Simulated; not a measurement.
**C3H5FSi: vertical energies of changing the electron count in Python**

What does it cost to change the electron count of C3H5FSi? The task is vertical energies of changing the electron count, for C3H5FSi. SMILES: FCC#C[SiH3].

Computed with an electronic-structure code through its Python package. Level of theory: Hartree-Fock/def2-SVPD.

## 1. Starting point

Bond lengths: F1–C2 1.330 Å, C2–C3 1.437 Å, C3–C4 1.267 Å, C4–Si5 1.822 Å, C2–H6 1.110 Å, C2–H7 1.101 Å, Si5–H8 1.491 Å, Si5–H9 1.487 Å, Si5–H10 1.484 Å. Angles: F1–C2–C3 106.7°, F1–C2–H6 110.8°, F1–C2–H7 108.1°, C3–C2–H6 111.1°, C3–C2–H7 111.1°, H6–C2–H7 109.1°, C2–C3–C4 175.5°, C3–C4–Si5 173.4°, C4–Si5–H8 112.6°, C4–Si5–H9 113.6°, C4–Si5–H10 109.9°, H8–Si5–H9 107.1°, H8–Si5–H10 105.4°, H9–Si5–H10 107.8°.

The script holds or builds the structure itself.

## 2. The code

ip.py

```python
'''Vertical ionisation energy of C3H5FSi.'''

import dft

BASIS_SET = 'def2-SVPD'
XC = 'hf'


def energy(molecule, charge=0, unpaired=0):
    calc = (
        molecule.calculation()
        .basis(gaussian=BASIS_SET)
        .functional(XC)
    )
    if charge:
        calc = calc.charge(charge)
    if unpaired:
        calc = calc.spin('collinear', total=unpaired)
    return calc.run(threads=1, backend='cpu').report['free_energy_ev']

molecule = (
    dft.Crystal.molecule()
    .atom('F', (-2.3059, -0.5311, -1.735))
    .atom('C', (-1.1004, -0.0272, -1.983))
    .atom('C', (-0.3993, -0.0002, -0.7286))
    .atom('C', (0.304, 0.0258, 0.3254))
    .atom('Si', (1.1387, 0.0255, 1.9449))
    .atom('H', (-1.1801, 0.991, -2.4182))
    .atom('H', (-0.5961, -0.6879, -2.7043))
    .atom('H', (0.4909, 0.9444, 2.9236))
    .atom('H', (1.2037, -1.3171, 2.5819))
    .atom('H', (2.5276, 0.5257, 1.7962))
)

# delta-SCF style differences, no relaxation
parent = energy(molecule, 0, 0)
cation = energy(molecule, 1, 1)
print(f'E(N)   = {parent:.5f} eV')
print(f'E(N-1) = {cation:.5f} eV  (1 unpaired)')
print(f'vertical ionisation energy {cation - parent:.3f} eV')
```

## 3. The calls as engine input

The engine receives this input (first run):

```yaml
crystal:
  periodic: [false, false, false]
  atoms:
    - { symbol: F, position_ang: [-2.3059, -0.5311, -1.735] }
    - { symbol: C, position_ang: [-1.1004, -0.0272, -1.983] }
    - { symbol: C, position_ang: [-0.3993, -0.0002, -0.7286] }
    - { symbol: C, position_ang: [0.304, 0.0258, 0.3254] }
    - { symbol: Si, position_ang: [1.1387, 0.0255, 1.9449] }
    - { symbol: H, position_ang: [-1.1801, 0.991, -2.4182] }
    - { symbol: H, position_ang: [-0.5961, -0.6879, -2.7043] }
    - { symbol: H, position_ang: [0.4909, 0.9444, 2.9236] }
    - { symbol: H, position_ang: [1.2037, -1.3171, 2.5819] }
    - { symbol: H, position_ang: [2.5276, 0.5257, 1.7962] }
basis:
  gaussian:
    orbitals: def2-SVPD
hamiltonian:
  xc: hf
```

## 4. Launch

On the command line:

```console
$ python ip.py
```

Log:

```text
E(N)   = -13729.82912 eV
E(N-1) = -13720.71788 eV  (1 unpaired)
vertical ionisation energy 9.111 eV
```

It took 30 s on 1 thread of Arm Neoverse V2, shared host; peak memory 0.59 GiB.

## 5. What changed from run to run

The engine's inputs for the other runs:

Run 2, against run 1:

```diff
@@ -18,0 +19,4 @@
+magnetization:
+  spin_polarized: true
+  initial_magnetization: 1.0
+total_charge: 1.0
```

## 6. The engine's runs

One row for each of the 2 runs:

```tsv
run	system	unpaired or total moment	energy (eV)	<S²>	SCF cycles	CPU time (s)
1	C3H5FSi	not set	-13729.8291	0.00	13	1.4
2	C3H5FSi, charge +1	1	-13720.7179	0.77	228	29
```

Totals carry meaning only in balanced differences at one level of theory.

## 7. Results

| quantity | value |
| --- | --- |
| vertical ionisation energy | 9.111 eV |
| runs compared | 2 |

The ionisation energy is a difference of two total energies at the neutral geometry. At this unrelaxed geometry removing an electron costs 9.11 eV. Notes:
- The geometry is a force-field or estimated start, not a minimum of this method, and the basis set is short of its limit. All parts are taken at fixed geometry, without zero-point energy. At an unrelaxed start these energies can be a whole eV from those at the minimum, and a small affinity can change sign.
